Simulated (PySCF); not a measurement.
# MoBr₆ (-2): ligand-field states, part 2 of 2

PySCF 2.14.0. Atoms count from 0. Earlier steps stand in the parts before.

### 6 Ligand-field states: state-averaged CASSCF (polar angle and twist at [52, 30]°) in water

The job: settings as JSON, then the geometry in Å.

```
{"job": {"kind": "lf", "basis": {"metal": "x2c-TZVPall", "ligand": "x2c-SVPall"}, "nevpt": true, "solvent": "water", "reuse": true}, "charge": -2, "metal": "Mo", "open_shell": "d2"}
Mo     0.000000     0.000000     0.000000
Br     1.910511    -0.511920     1.545310
Br    -0.511920     1.910511     1.545310
Br    -1.398591    -1.398591     1.545310
Br     1.910511     0.511920    -1.545310
Br    -1.398591     1.398591    -1.545310
Br    -0.511920    -1.910511    -1.545310
```

Level: state-averaged CASSCF of the metal d shell, SC-NEVPT2 on the averaged canonical orbitals, state-interaction spin-orbit coupling.

The log of the run:

```text
basis functions 255, electrons 254, active (2e, 5o)
start from the orbitals of the previous structure
stage 1: DIIS on the effective Fock matrix, level shift 0.30
cycle   1  E = -19666.5141414535  dE = -1.967e+04  max|g| = 4.962e+00
cycle   2  E = -19670.2650263503  dE = -3.751e+00  max|g| = 4.909e-01
cycle   3  E = -19670.5496530676  dE = -2.846e-01  max|g| = 1.262e-01
cycle   4  E = -19670.5826608811  dE = -3.301e-02  max|g| = 1.178e-01
cycle   5  E = -19670.6013422450  dE = -1.868e-02  max|g| = 3.622e-02
cycle   6  E = -19670.6052442846  dE = -3.902e-03  max|g| = 1.543e-02
cycle   7  E = -19670.6059654640  dE = -7.212e-04  max|g| = 9.697e-03
cycle   8  E = -19670.6062429080  dE = -2.774e-04  max|g| = 5.044e-03
cycle   9  E = -19670.6063087076  dE = -6.580e-05  max|g| = 2.799e-03
cycle  10  E = -19670.6063251844  dE = -1.648e-05  max|g| = 2.116e-03
...
cycle  35  E = -19670.6063403624  dE =  6.235e-08  max|g| = 3.833e-04
cycle  36  E = -19670.6063402814  dE =  8.101e-08  max|g| = 4.479e-04
cycle  37  E = -19670.6063402086  dE =  7.287e-08  max|g| = 4.887e-04
cycle  38  E = -19670.6063400602  dE =  1.483e-07  max|g| = 5.574e-04
cycle  39  E = -19670.6063398515  dE =  2.087e-07  max|g| = 6.355e-04
cycle  40  E = -19670.6063395157  dE =  3.359e-07  max|g| = 7.666e-04
stage 2: quasi-Newton rotations from the point of smallest gradient
cycle  42  E = -19670.6063406049  dE = -1.505e-07  max|g| = 9.760e-05
cycle  43  E = -19670.6063406316  dE = -2.664e-08  max|g| = 1.172e-04
cycle  44  E = -19670.6063406478  dE = -1.629e-08  max|g| = 2.408e-05
cycle  45  E = -19670.6063406490  dE = -1.150e-09  max|g| = 8.450e-06
converged average energy = -19670.6063406490

 mult deg   label        CASSCF/cm-1   NEVPT2/cm-1
   3   2   3E                  0.0           0.0
   3   1   3A2              4012.6        4670.6
   1   1   1A1              8081.5        6019.0
   1   2   1E               9485.6        7879.1
   1   2   1E              11910.1       11236.7
   1   1   1A1             21558.1       18496.3
   3   2   3E              20263.2       23064.6
   3   1   3A1             21417.9       24761.9
   3   1   3A2             26438.9       27855.1
   3   2   3E              27823.6       28268.3
   1   2   1E              28305.9       29080.5
   1   1   1A1             30456.7       31589.3
   1   2   1E              31138.9       31847.3
   1   1   1A2             32421.4       33067.9
   3   1   3A2             42007.1       46221.4
   1   2   1E              50236.0       52180.1
   1   1   1A1             60107.5       58331.5

spin-orbit levels / cm-1
      0.00  x2  3E 1.00
    411.68  x2  3E 0.99
    830.01  x1  3E 0.98
    914.80  x1  3E 1.00
   5053.91  x1  3A2 0.91 1A1 0.07
   5132.59  x1  3A2 0.98
   5132.60  x1  3A2 0.98
   6593.17  x1  1A1 0.93 3A2 0.07
   8393.82  x1  1E 0.99
   8393.84  x1  1E 0.99
  11714.42  x2  1E 1.00
  18997.20  x1  1A1 0.99
  23323.03  x1  3E 0.99
  23354.55  x1  3E 1.00
  23517.79  x1  3E 0.99
  23517.80  x1  3E 0.99
  23727.48  x1  3E 1.00
  23727.49  x1  3E 1.00
  25188.78  x1  3A1 0.97
  25188.79  x1  3A1 0.97
  25253.43  x1  3A1 0.98
  28148.33  x1  3A2 0.66 3E 0.33
  28310.78  x1  3A2 0.80 3E 0.18
  28310.82  x1  3A2 0.80 3E 0.18
  28504.23  x1  3E 1.00
  28662.81  x1  3E 0.66 3A2 0.33
  28684.25  x1  3E 0.71 1E 0.18 3A2 0.11
  28684.38  x1  3E 0.70 1E 0.18 3A2 0.11
  28963.55  x1  3E 0.91 3A2 0.05
  28963.87  x1  3E 0.91 3A2 0.05
```

It took 2.2 min on 1 thread of Arm Neoverse V2, shared host; peak memory 0.9 GiB.

Warnings kept with the result: strongly covalent, metal-shell active space is small for this complex.

Key values:

```csv
quantity,value
spin-orbit constant ζ,491 cm⁻¹
```

Powder susceptibility:

```csv
T (K),χT (cm³ K/mol),μ(eff)
2,0.083,0.81
20,0.110,0.94
100,0.234,1.37
300,0.500,2.00
```

### 7 Ligand-field states: state-averaged CASSCF (polar angle and twist at [50, 15]°) in water

The job: settings as JSON, then the geometry in Å.

```
{"job": {"kind": "lf", "basis": {"metal": "x2c-TZVPall", "ligand": "x2c-SVPall"}, "nevpt": true, "solvent": "water", "reuse": true}, "charge": -2, "metal": "Mo", "open_shell": "d2"}
Mo     0.000000     0.000000     0.000000
Br     1.906322    -0.250972     1.613397
Br    -0.735813     1.776409     1.613397
Br    -1.170509    -1.525437     1.613397
Br     1.906322     0.250972    -1.613397
Br    -1.170509     1.525437    -1.613397
Br    -0.735813    -1.776409    -1.613397
```

With the program's defaults for keys left out, this is: state-averaged CASSCF of the metal d shell, SC-NEVPT2 on the averaged canonical orbitals, state-interaction spin-orbit coupling.

The log of the run:

```text
basis functions 255, electrons 254, active (2e, 5o)
start from the orbitals of the previous structure
stage 1: DIIS on the effective Fock matrix, level shift 0.30
cycle   1  E = -19666.9402423641  dE = -1.967e+04  max|g| = 3.959e+00
cycle   2  E = -19670.2949736879  dE = -3.355e+00  max|g| = 3.443e-01
cycle   3  E = -19670.5455971233  dE = -2.506e-01  max|g| = 1.303e-01
cycle   4  E = -19670.5749622938  dE = -2.937e-02  max|g| = 1.012e-01
cycle   5  E = -19670.5900251325  dE = -1.506e-02  max|g| = 3.065e-02
cycle   6  E = -19670.5927946596  dE = -2.770e-03  max|g| = 1.271e-02
cycle   7  E = -19670.5933626851  dE = -5.680e-04  max|g| = 7.546e-03
cycle   8  E = -19670.5935644612  dE = -2.018e-04  max|g| = 4.241e-03
cycle   9  E = -19670.5936120965  dE = -4.764e-05  max|g| = 2.365e-03
cycle  10  E = -19670.5936247411  dE = -1.264e-05  max|g| = 1.385e-03
...
cycle  32  E = -19670.5936346573  dE =  3.786e-08  max|g| = 3.806e-04
cycle  33  E = -19670.5936345834  dE =  7.395e-08  max|g| = 4.898e-04
cycle  34  E = -19670.5936344591  dE =  1.243e-07  max|g| = 6.213e-04
cycle  35  E = -19670.5936342660  dE =  1.931e-07  max|g| = 7.809e-04
cycle  36  E = -19670.5936339605  dE =  3.055e-07  max|g| = 9.795e-04
cycle  37  E = -19670.5936334979  dE =  4.627e-07  max|g| = 1.216e-03
stage 2: quasi-Newton rotations from the point of smallest gradient
cycle  39  E = -19670.5936347541  dE = -9.255e-08  max|g| = 1.421e-04
cycle  40  E = -19670.5936347791  dE = -2.507e-08  max|g| = 6.815e-05
cycle  41  E = -19670.5936347897  dE = -1.059e-08  max|g| = 1.256e-05
cycle  42  E = -19670.5936347901  dE = -3.492e-10  max|g| = 3.513e-06
converged average energy = -19670.5936347901

 mult deg   label        CASSCF/cm-1   NEVPT2/cm-1
   3   2   3E                  0.0           0.0
   1   1   1A1              7202.0        4542.1
   1   2   1E               9725.2        8019.9
   3   1   3A2              7891.3        8568.4
   1   2   1E              14254.0       13958.9
   1   1   1A1             21602.3       19213.8
   3   2   3E              18643.7       21027.7
   3   1   3A1             20669.3       24107.3
   3   1   3A2             22530.2       25096.2
   1   2   1E              26059.4       26480.7
   3   2   3E              26578.9       27003.3
   1   2   1E              29341.7       30217.4
   1   1   1A1             30505.2       31459.0
   1   1   1A2             31623.1       32254.3
   3   1   3A2             39119.1       42843.4
   1   2   1E              46636.1       48451.1
   1   1   1A1             56357.5       54393.0

spin-orbit levels / cm-1
      0.00  x2  3E 1.00
    427.61  x2  3E 1.00
    895.98  x1  3E 1.00
    917.82  x1  3E 1.00
   4951.50  x1  1A1 0.99
   8427.00  x2  1E 0.89 3A2 0.10
   9035.37  x1  3A2 0.98
   9107.67  x2  3A2 0.89 1E 0.10
  14420.97  x2  1E 1.00
  19713.50  x1  1A1 0.99
  21287.88  x1  3E 1.00
  21309.49  x1  3E 1.00
  21492.35  x2  3E 1.00
  21720.83  x2  3E 1.00
  24325.28  x2  3A1 0.82 3A2 0.18
  24588.35  x1  3A1 1.00
  25565.98  x1  3A2 0.98
  25853.73  x2  3A2 0.81 3A1 0.18
  26772.61  x1  1E 0.79 3E 0.20
  26772.63  x1  1E 0.79 3E 0.20
  27246.51  x1  3E 1.00
  27260.92  x1  3E 0.99
  27587.05  x1  3E 0.86 1E 0.12
  27587.08  x1  3E 0.86 1E 0.12
  27786.32  x1  3E 0.91 1E 0.08
  27786.37  x1  3E 0.91 1E 0.08
  30770.75  x2  1E 0.98
  31960.26  x1  1A1 1.00
  32750.19  x1  1A2 1.00
  43336.36  x1  3A2 1.00
```

Wall time 2.1 min (1 thread of Arm Neoverse V2, shared host); peak memory 0.91 GiB.

Warnings kept with the result: strongly covalent, metal-shell active space is small for this complex.

From this job:

```csv
quantity,value
spin-orbit constant ζ,479 cm⁻¹
```

Powder susceptibility:

```csv
T (K),χT (cm³ K/mol),μ(eff)
2,0.065,0.72
20,0.093,0.86
100,0.217,1.32
300,0.490,1.98
```

### 8 Ligand-field states: state-averaged CASSCF (polar angle and twist at [49.1, 0]°) in water

The job: settings as JSON, then the geometry in Å.

```
{"job": {"kind": "lf", "basis": {"metal": "x2c-TZVPall", "ligand": "x2c-SVPall"}, "nevpt": true, "solvent": "water", "reuse": true}, "charge": -2, "metal": "Mo", "open_shell": "d2"}
Mo     0.000000     0.000000     0.000000
Br     1.897192     0.000000     1.643399
Br    -0.948596     1.643017     1.643399
Br    -0.948596    -1.643017     1.643399
Br     1.897192     0.000000    -1.643399
Br    -0.948596     1.643017    -1.643399
Br    -0.948596    -1.643017    -1.643399
```

Method: state-averaged CASSCF of the metal d shell, SC-NEVPT2 on the averaged canonical orbitals, state-interaction spin-orbit coupling.

The log of the run:

```text
basis functions 255, electrons 254, active (2e, 5o)
start from the orbitals of the previous structure
stage 1: DIIS on the effective Fock matrix, level shift 0.30
cycle   1  E = -19667.4103751724  dE = -1.967e+04  max|g| = 3.489e+00
cycle   2  E = -19670.3318120345  dE = -2.921e+00  max|g| = 3.790e-01
cycle   3  E = -19670.5479621308  dE = -2.162e-01  max|g| = 1.451e-01
cycle   4  E = -19670.5768983775  dE = -2.894e-02  max|g| = 5.887e-02
cycle   5  E = -19670.5851927667  dE = -8.294e-03  max|g| = 2.332e-02
cycle   6  E = -19670.5866810702  dE = -1.488e-03  max|g| = 1.278e-02
cycle   7  E = -19670.5872106325  dE = -5.296e-04  max|g| = 6.642e-03
cycle   8  E = -19670.5873315215  dE = -1.209e-04  max|g| = 3.672e-03
cycle   9  E = -19670.5873692981  dE = -3.778e-05  max|g| = 2.003e-03
cycle  10  E = -19670.5873784338  dE = -9.136e-06  max|g| = 1.077e-03
...
cycle  33  E = -19670.5873841946  dE =  5.827e-08  max|g| = 4.652e-04
cycle  34  E = -19670.5873841142  dE =  8.042e-08  max|g| = 5.462e-04
cycle  35  E = -19670.5873839869  dE =  1.273e-07  max|g| = 6.571e-04
cycle  36  E = -19670.5873837916  dE =  1.953e-07  max|g| = 7.990e-04
cycle  37  E = -19670.5873835004  dE =  2.912e-07  max|g| = 9.721e-04
cycle  38  E = -19670.5873830578  dE =  4.426e-07  max|g| = 1.186e-03
stage 2: quasi-Newton rotations from the point of smallest gradient
cycle  40  E = -19670.5873843910  dE = -3.875e-08  max|g| = 7.561e-05
cycle  41  E = -19670.5873843970  dE = -5.955e-09  max|g| = 5.849e-05
cycle  42  E = -19670.5873844009  dE = -3.940e-09  max|g| = 1.106e-05
cycle  43  E = -19670.5873844012  dE = -2.692e-10  max|g| = 3.344e-06
converged average energy = -19670.5873844012

 mult deg   label        CASSCF/cm-1   NEVPT2/cm-1
   3   2   3E'                 0.0           0.0
   1   1   1A1'             6807.4        3884.6
   1   2   1E'              9846.5        8099.0
   3   1   3A2'            10268.1       10447.1
   1   2   1E'             15404.6       15182.8
   1   1   1A1'            21567.4       19471.2
   3   2   3E''            17962.0       20134.0
   3   1   3A2''           19958.0       23509.6
   3   1   3A1''           20344.4       23804.5
   1   2   1E''            25017.2       25361.0
   3   2   3E''            26073.7       26495.9
   1   2   1E''            28468.7       29392.3
   1   1   1A1''           30628.2       31500.0
   1   1   1A2''           31275.3       31890.1
   3   1   3A2'            38072.3       41528.5
   1   2   1E'             45182.9       46901.3
   1   1   1A1'            54777.0       52698.7

spin-orbit levels / cm-1
      0.00  x2  3E' 1.00
    432.75  x2  3E' 1.00
    922.80  x1  3E' 1.00
    922.98  x1  3E' 1.00
   4297.83  x1  1A1' 0.99
   8575.80  x2  1E' 0.99
  10867.58  x1  3A2' 0.99
  10913.68  x2  3A2' 1.00
  15641.17  x2  1E' 1.00
  19994.06  x1  1A1' 0.97
  20389.34  x1  3E'' 1.00
  20419.21  x1  3E'' 0.97
  20601.54  x2  3E'' 1.00
  20844.61  x2  3E'' 1.00
  23458.85  x2  3A2'' 0.60 3A1'' 0.39
  23991.60  x1  3A2'' 1.00
  24286.50  x1  3A1'' 1.00
  24854.05  x2  3A1'' 0.60 3A2'' 0.39
  25723.13  x1  1E'' 0.91 3E'' 0.08
  25723.19  x1  1E'' 0.91 3E'' 0.08
  26747.14  x1  3E'' 1.00
  26749.23  x1  3E'' 1.00
  27028.62  x1  3E'' 0.90 1E'' 0.08
  27028.71  x1  3E'' 0.90 1E'' 0.08
  27219.76  x2  3E'' 1.00
  29962.41  x1  1E'' 0.98
  29962.44  x1  1E'' 0.98
  31994.44  x1  1A1'' 1.00
  32384.42  x1  1A2'' 1.00
  42017.28  x1  3A2' 1.00
```

Wall time 2.5 min (1 thread of Arm Neoverse V2, shared host); peak memory 0.91 GiB.

Warnings kept with the result: strongly covalent, metal-shell active space is small for this complex.

Key values:

```csv
quantity,value
spin-orbit constant ζ,474 cm⁻¹
```

Powder susceptibility:

```csv
T (K),χT (cm³ K/mol),μ(eff)
2,0.059,0.69
20,0.086,0.83
100,0.209,1.29
300,0.484,1.97
```

### 9 The runs side by side

From the NEVPT2 states (cm⁻¹; the spread is that of the fitted one-electron ligand-field levels):

```csv
step,setting,ground state,next state,orbital spread,Racah B,ζ,"μ(eff), 300 K"
2,as given,3T1g,1T2g at 7649,26073,466,508,1.82
3,"polar angle and twist at [50, 60]",3Eg,3A2g at 128,26550,468,508,1.81
4,"polar angle and twist at [59, 60]",3A2g,3Eg at 161,26584,470,508,1.82
5,"polar angle and twist at [54.7356, 45]",3E,3A2 at 1292,25558,461,503,1.99
6,"polar angle and twist at [52, 30]",3E,3A2 at 4671,24122,467,491,2.00
7,"polar angle and twist at [50, 15]",3E,1A1 at 4542,22746,476,479,1.98
8,"polar angle and twist at [49.1, 0]",3E',1A1' at 3885,22231,449,474,1.97
```

### 10 Results

What follows sums up all 2 parts.

```
                                                         quantity       value
   spin-orbit constant ζ (step 2, state-averaged CASSCF in water)    508 cm⁻¹
ground multiplicity, μ(eff) at 300 K (step 2, 6 donors at 2.51 Å)  3, 1.82 μB
ground multiplicity, μ(eff) at 300 K (step 3, 6 donors at 2.51 Å)  3, 1.81 μB
ground multiplicity, μ(eff) at 300 K (step 4, 6 donors at 2.51 Å)  3, 1.82 μB
ground multiplicity, μ(eff) at 300 K (step 5, 6 donors at 2.51 Å)  3, 1.99 μB
ground multiplicity, μ(eff) at 300 K (step 6, 6 donors at 2.51 Å)  3, 2.00 μB
ground multiplicity, μ(eff) at 300 K (step 7, 6 donors at 2.51 Å)  3, 1.98 μB
ground multiplicity, μ(eff) at 300 K (step 8, 6 donors at 2.51 Å)  3, 1.97 μB
```

**Reading.** In step 2 ζ is 57 % of the free ion's 885 cm⁻¹: an effective value, diluted by mixing with the ligands. In step 2, χT goes from 0.03 at 2 K to 0.42 cm³ K/mol at 300 K, as higher levels fill or mix in. The spread of the ligand-field levels runs from 22231 cm⁻¹ (polar angle and twist at [49.1, 0]) to 26584 cm⁻¹ (polar angle and twist at [59, 60]); μ(eff) at 300 K: 1.81 to 2.00 μB. The bonding is strongly covalent, and an active space of the metal's shell alone is small for it, so these values are rough.
